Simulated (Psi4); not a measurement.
# PBE/heavy-aug-cc-pVDZ run of GeSiH6O (SMILES [SiH3][O][GeH3])

Aim: the vertical ionisation energy of GeSiH6O at PBE/heavy-aug-cc-pVDZ, from 2 runs. 

Program for the calculation: Psi4 1.11.

## Step 1: The system as given

GeSiH6O has 9 atoms, charge 0, and is taken as a singlet. SMILES: `[SiH3][O][GeH3]`. The coordinates come from a PBE0-D4/def2-TZVP relaxation.

Bond lengths: Si1–O2 1.633 Å, O2–Ge3 1.776 Å, Si1–H4 1.490 Å, Si1–H5 1.484 Å, Si1–H6 1.490 Å, Ge3–H7 1.532 Å, Ge3–H8 1.538 Å, Ge3–H9 1.538 Å. Some angles: Si1–O2–Ge3 134.7°, O2–Si1–H4 111.0°, O2–Si1–H5 108.2°, O2–Si1–H6 111.0°, O2–Ge3–H7 105.5°, O2–Ge3–H8 108.4°, O2–Ge3–H9 108.4°, H4–Si1–H5 109.4°, H4–Si1–H6 107.8°, H5–Si1–H6 109.4°.

## Step 2: The energy at PBE/heavy-aug-cc-pVDZ

job.in

```
memory 1.6 GB

molecule {
  0 1
  Si    -1.29748596     1.95227606    -1.74119365
  O      1.12004067     0.38153570    -0.64137305
  Ge     1.53030022    -1.98326757     1.70396605
  H     -3.20781010     0.21391700    -2.86199022
  H     -0.37000838     3.71293389    -3.71652437
  H     -2.56171273     3.42191607     0.30103337
  H      4.36677913    -2.56171273     1.73287886
  H     -0.03552685    -4.30952043     0.94183950
  H      0.62228681    -0.91538333     4.24942714
  units bohr
  symmetry c1
}

set reference rks
set puream true
set scf_type pk
set dft_radial_points 99
set dft_spherical_points 590

energy("pbe/heavy-aug-cc-pVDZ")
print_variables()
```

Command:

```sh
psi4 job.in job.out -n 1
```

job.out:

```text
[...]
  Running in c1 symmetry.
[...]
  Nuclear repulsion =  267.000615602578193
[...]
  Multiplicity = 1
[...]
  Nalpha       = 30
  Nbeta        = 30
[...]
    Number of basis functions: 116
[...]
   @RKS iter   1: -2443.86131461310788   -2.52505e+00   1.18237e-02 DIIS/ADIIS
[...]
   @RKS iter   9: -2444.76175135763060   -4.60077e-08   5.70268e-07 DIIS
[...]
    Orbital Energies [Eh]
    ---------------------
    Doubly Occupied:
       1A   -397.122089     2A    -65.448809     3A    -49.229855
       4A    -43.844669     5A    -43.843957     6A    -43.843956
       7A    -18.767612     8A     -6.016507     9A     -5.077644
      10A     -4.233264    11A     -4.229587    12A     -4.229565
      13A     -3.491013    14A     -3.487847    15A     -3.487828
      16A     -1.138932    17A     -1.132453    18A     -1.132426
      19A     -1.129711    20A     -1.129537    21A     -0.892454
      22A     -0.538929    23A     -0.466661    24A     -0.374402
      25A     -0.354978    26A     -0.352059    27A     -0.307359
      28A     -0.307214    29A     -0.266686    30A     -0.254504
[...]
  @RKS Final Energy: -2444.76175135763060
   => Energetics <=
    Nuclear Repulsion Energy =            267.0006156025781934
    One-Electron Energy =               -3933.8831192611924052
    Two-Electron Energy =                1332.3051828784205100
    DFT Exchange-Correlation Energy =    -110.1844305774371122
    Empirical Dispersion Energy =           0.0000000000000000
    VV10 Nonlocal Energy =                  0.0000000000000000
    Total Energy =                      -2444.7617513576306010
[...]
 Multipole Moments:
 ------------------------------------------------------------------------------------
     Multipole            Electronic (a.u.)      Nuclear  (a.u.)        Total (a.u.)
 ------------------------------------------------------------------------------------
 L = 1.  Multiply by 2.5417464519 to convert [e a0] to [Debye]
 Dipole X            :          6.7243095           -6.7048542            0.0194552
 Dipole Y            :         -8.5973830            8.2723423           -0.3250407
 Dipole Z            :          7.4090314           -7.0784929            0.3305384
 Magnitude           :                                                    0.4639888
[...]
```

Run time: 26 s. Hardware: 1 thread of AMD EPYC 9R45 (Zen 5), shared host; peak memory 0.92 GiB.

## Step 3: The doublet cation, same level

input.inp

```
memory 1600 mb

molecule {
  1 2
  Si    -1.29748596     1.95227606    -1.74119365
  O      1.12004067     0.38153570    -0.64137305
  Ge     1.53030022    -1.98326757     1.70396605
  H     -3.20781010     0.21391700    -2.86199022
  H     -0.37000838     3.71293389    -3.71652437
  H     -2.56171273     3.42191607     0.30103337
  H      4.36677913    -2.56171273     1.73287886
  H     -0.03552685    -4.30952043     0.94183950
  H      0.62228681    -0.91538333     4.24942714
  units au
  symmetry c1
}

set {
  basis heavy-aug-cc-pVDZ
  reference uks
  puream true
  scf_type pk
  dft_radial_points 99
  dft_spherical_points 590
  maxiter 100
}

energy('pbe')
```

Command:

```sh
psi4 -i input.inp -o input.out -n 1
```

input.out:

```text
[...]
  Running in c1 symmetry.
[...]
  Nuclear repulsion =  267.000615602578193
[...]
  Multiplicity = 2
[...]
  Nalpha       = 30
  Nbeta        = 29
[...]
    Number of basis functions: 116
[...]
   @UKS iter   1: -2443.60643057542393   -2.27016e+00   1.12340e-02 ADIIS/DIIS
[...]
   @UKS iter  13: -2444.39501310595551   -1.39522e-07   8.21359e-07 DIIS
[...]
   @S^2 Observed:                7.537866034E-01
[...]
    Orbital Energies [Eh]
    ---------------------
    Alpha Occupied:
       1A   -397.334520     2A    -65.673018     3A    -49.442780
       4A    -44.057896     5A    -44.057092     6A    -44.056229
       7A    -19.050028     8A     -6.229220     9A     -5.303878
      10A     -4.447205    11A     -4.442995    12A     -4.440210
      13A     -3.717687    14A     -3.715039    15A     -3.712220
      16A     -1.354151    17A     -1.346964    18A     -1.344287
      19A     -1.341436    20A     -1.341344    21A     -1.161863
      22A     -0.768281    23A     -0.690259    24A     -0.611301
      25A     -0.609586    26A     -0.583167    27A     -0.532469
      28A     -0.508547    29A     -0.504177    30A     -0.489509
    Alpha Virtual:
[...]
  @UKS Final Energy: -2444.39501310595551
   => Energetics <=
    Nuclear Repulsion Energy =            267.0006156025781934
    One-Electron Energy =               -3920.5402649251009279
    Two-Electron Energy =                1319.0077716715520637
    DFT Exchange-Correlation Energy =    -109.8631354549850698
    Empirical Dispersion Energy =           0.0000000000000000
    VV10 Nonlocal Energy =                  0.0000000000000000
    Total Energy =                      -2444.3950131059555133
  UHF NO Occupations:
  HONO-2 :   28  A 1.9995908
  HONO-1 :   29  A 1.9992714
[...]
 Multipole Moments:
 ------------------------------------------------------------------------------------
     Multipole            Electronic (a.u.)      Nuclear  (a.u.)        Total (a.u.)
 ------------------------------------------------------------------------------------
 L = 1.  Multiply by 2.5417464519 to convert [e a0] to [Debye]
 Dipole X            :          5.7031362           -6.7048542           -1.0017180
 Dipole Y            :         -7.8248811            8.2723423            0.4474612
 Dipole Z            :          6.8147776           -7.0784929           -0.2637154
 Magnitude           :                                                    1.1283644
[...]
```

Run time: 42 s. Hardware: 1 thread of AMD EPYC 9R45 (Zen 5), shared host; peak memory 0.92 GiB.

## Step 4: Results

At PBE/heavy-aug-cc-pVDZ:

| quantity | value |
| --- | --- |
| singlet GeSiH6O: total energy | -2444.76175 Eh |
| singlet GeSiH6O: dipole moment | 1.18 D |
| singlet GeSiH6O: HOMO energy | -6.93 eV |
| singlet GeSiH6O: LUMO energy | -1.26 eV |
| singlet GeSiH6O: HOMO–LUMO gap | 5.66 eV |
| doublet cation: total energy | -2444.39501 Eh |
| doublet cation: HOMO energy (highest over α and β) | -13.10 eV |
| doublet cation: LUMO energy (lowest over α and β) | -12.98 eV |
| doublet cation: ⟨S²⟩ | 0.754 |
| vertical ionisation energy (to the doublet cation) | 9.979 eV |

In words: Removing an electron at fixed nuclei costs 9.98 eV (963 kJ/mol). The negative HOMO energy of the first species, 6.93 eV, lies 3.05 eV below that difference.
